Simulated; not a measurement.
# BH7SSi2: atomisation energy

How much energy holds BH7SSi2 together? The task is an atomisation energy, for BH7SSi2.

Program: an electronic-structure code through its Python package. Level of theory: PBE/pcseg-2. These are calculated values, not measurements.

## 1. The system

Bond lengths: B1–Si2 1.877 Å, Si2–S3 2.135 Å, S3–Si4 2.089 Å, B1–H5 1.236 Å, B1–H6 1.197 Å, Si2–H7 1.493 Å, Si2–H8 1.475 Å, Si4–H9 1.399 Å, Si4–H10 1.528 Å, Si4–H11 1.502 Å. Angles (14 of 16 angles, heavy atoms first): B1–Si2–S3 109.0°, Si2–S3–Si4 94.2°, B1–Si2–H7 110.2°, B1–Si2–H8 111.0°, S3–Si2–H7 109.1°, S3–Si2–H8 110.9°, Si2–B1–H5 121.3°, Si2–B1–H6 123.7°, S3–Si4–H9 113.2°, S3–Si4–H10 108.1°, S3–Si4–H11 110.8°, H7–Si2–H8 106.7°, H5–B1–H6 115.0°, H9–Si4–H10 109.7°.

No structure file is read: the coordinates are typed or built in the script.

## 2. Script

Input file tae.py:

```python
# -*- coding: utf-8 -*-
from collections import Counter

import dft as az


def total_energy(molecule, charge=0, unpaired=0):
    calc = molecule.calculation().basis(gaussian="pcseg-2").functional("pbe")
    if charge:
        calc = calc.charge(charge)
    if unpaired:
        calc = calc.spin("collinear", total=unpaired)
    return calc.run(threads=1, pin="off").report["free_energy_ev"]


def main():
    geometry_ang = [
        ("B", [-0.9296, 1.5568, -0.6232]),
        ("Si", [0.8356, 0.9695, -0.3726]),
        ("S", [0.9697, -0.0488, 1.4989]),
        ("Si", [0.0391, -1.7824, 0.7974]),
        ("H", [-1.2572, 2.1924, -1.6314]),
        ("H", [-1.8031, 1.3959, 0.1792]),
        ("H", [1.769, 2.1348, -0.3615]),
        ("H", [1.2629, 0.094, -1.4799]),
        ("H", [0.6929, -2.3527, -0.2998]),
        ("H", [-1.3967, -1.4275, 0.4126]),
        ("H", [-0.1173, -2.789, 1.901]),
    ]
    geometry = az.Crystal.molecule()
    for symbol, xyz in geometry_ang:
        geometry = geometry.atom(symbol, xyz)

    unpaired = {"B": 1, "Si": 2, "S": 2, "H": 1}
    counts = Counter(site.symbol for site in geometry.cartesian_sites)
    atom_energy = {s: total_energy(az.Crystal.molecule().atom(s, (0, 0, 0)), 0, unpaired[s]) for s in counts}
    whole = total_energy(geometry, 0, 0)
    for s, e in atom_energy.items():
        print(f"{s:2s} x{counts[s]}  {e:14.5f} eV")
    print(f"BH7SSi2: {whole:.5f} eV")
    split = sum(counts[s] * e for s, e in atom_energy.items()) - whole
    print(f"atomisation energy (no zero-point term): {23.060548 * split:.1f} kcal/mol, {split / sum(counts.values()):.3f} eV an atom")


if __name__ == "__main__":
    main()
```

## 3. The calls as engine input

The engine receives this input (first run):

```yaml
crystal:
  periodic: [false, false, false]
  atoms:
    - { symbol: B, position_ang: [0.0, 0.0, 0.0] }
basis:
  gaussian:
    orbitals: pcseg-2
hamiltonian:
  xc: pbe
magnetization:
  spin_polarized: true
  initial_magnetization: 1.0
```

## 4. The run

Started as:

```
> python tae.py
```

What it wrote:

```text
B  x1      -669.67814 eV
Si x2     -7870.36082 eV
S  x1    -10828.70962 eV
H  x7       -13.60312 eV
BH7SSi2: -27367.87295 eV
atomisation energy (no zero-point term): 773.5 kcal/mol, 3.049 eV an atom
```

Wall time 8.9 s (1 thread of Arm Neoverse V2, shared host); peak memory 0.34 GiB.

## 5. What changed from run to run

The engine's inputs for some of the other runs:

Run 3, against run 1:

```diff
@@ -4 +4 @@
-    - { symbol: B, position_ang: [0.0, 0.0, 0.0] }
+    - { symbol: S, position_ang: [0.0, 0.0, 0.0] }
@@ -12 +12 @@
-  initial_magnetization: 1.0
+  initial_magnetization: 2.0
```

Run 4, against run 1:

```diff
@@ -4 +4 @@
-    - { symbol: B, position_ang: [0.0, 0.0, 0.0] }
+    - { symbol: H, position_ang: [0.0, 0.0, 0.0] }
```

Run 5, against run 1:

```diff
@@ -4 +4,11 @@
-    - { symbol: B, position_ang: [0.0, 0.0, 0.0] }
+    - { symbol: B, position_ang: [-0.9296, 1.5568, -0.6232] }
+    - { symbol: Si, position_ang: [0.8356, 0.9695, -0.3726] }
+    - { symbol: S, position_ang: [0.9697, -0.0488, 1.4989] }
+    - { symbol: Si, position_ang: [0.0391, -1.7824, 0.7974] }
+    - { symbol: H, position_ang: [-1.2572, 2.1924, -1.6314] }
+    - { symbol: H, position_ang: [-1.8031, 1.3959, 0.1792] }
+    - { symbol: H, position_ang: [1.769, 2.1348, -0.3615] }
+    - { symbol: H, position_ang: [1.2629, 0.094, -1.4799] }
+    - { symbol: H, position_ang: [0.6929, -2.3527, -0.2998] }
+    - { symbol: H, position_ang: [-1.3967, -1.4275, 0.4126] }
+    - { symbol: H, position_ang: [-0.1173, -2.789, 1.901] }
@@ -10,3 +19,0 @@
-magnetization:
-  spin_polarized: true
-  initial_magnetization: 1.0
```

Lines on the test bed's own set-up are left out of the output.

A comment line of the script is reworded here; the code is as run.

## 6. The runs side by side

From the records of these 5 runs:

```tsv
run	system	unpaired or total moment	energy (eV)	<S²>	SCF cycles	CPU time (s)
1	B	1	-669.6781	0.75	47	0.48
2	Si	2	-7870.3608	2.00	42	0.82
3	S	2	-10828.7096	2.00	46	0.67
4	H	1	-13.6031	0.75	7	0.04
5	BH7SSi2	not set	-27367.8730	0.00	18	6.6
```

Totals carry meaning only in balanced differences at one level of theory.

## 7. What came out

```
                         quantity           value
atomisation energy, no zero point  773.5 kcal/mol
                    runs compared               5
```

What this shows: Zero-point motion and spin-orbit terms of the atoms are left out, and both would lower it. 773.5 kcal/mol from the electronic energies, without the zero-point term. The geometry is a force-field or estimated start, not a minimum of this method, and the basis set is short of its limit. All parts are taken at fixed geometry, without zero-point energy.
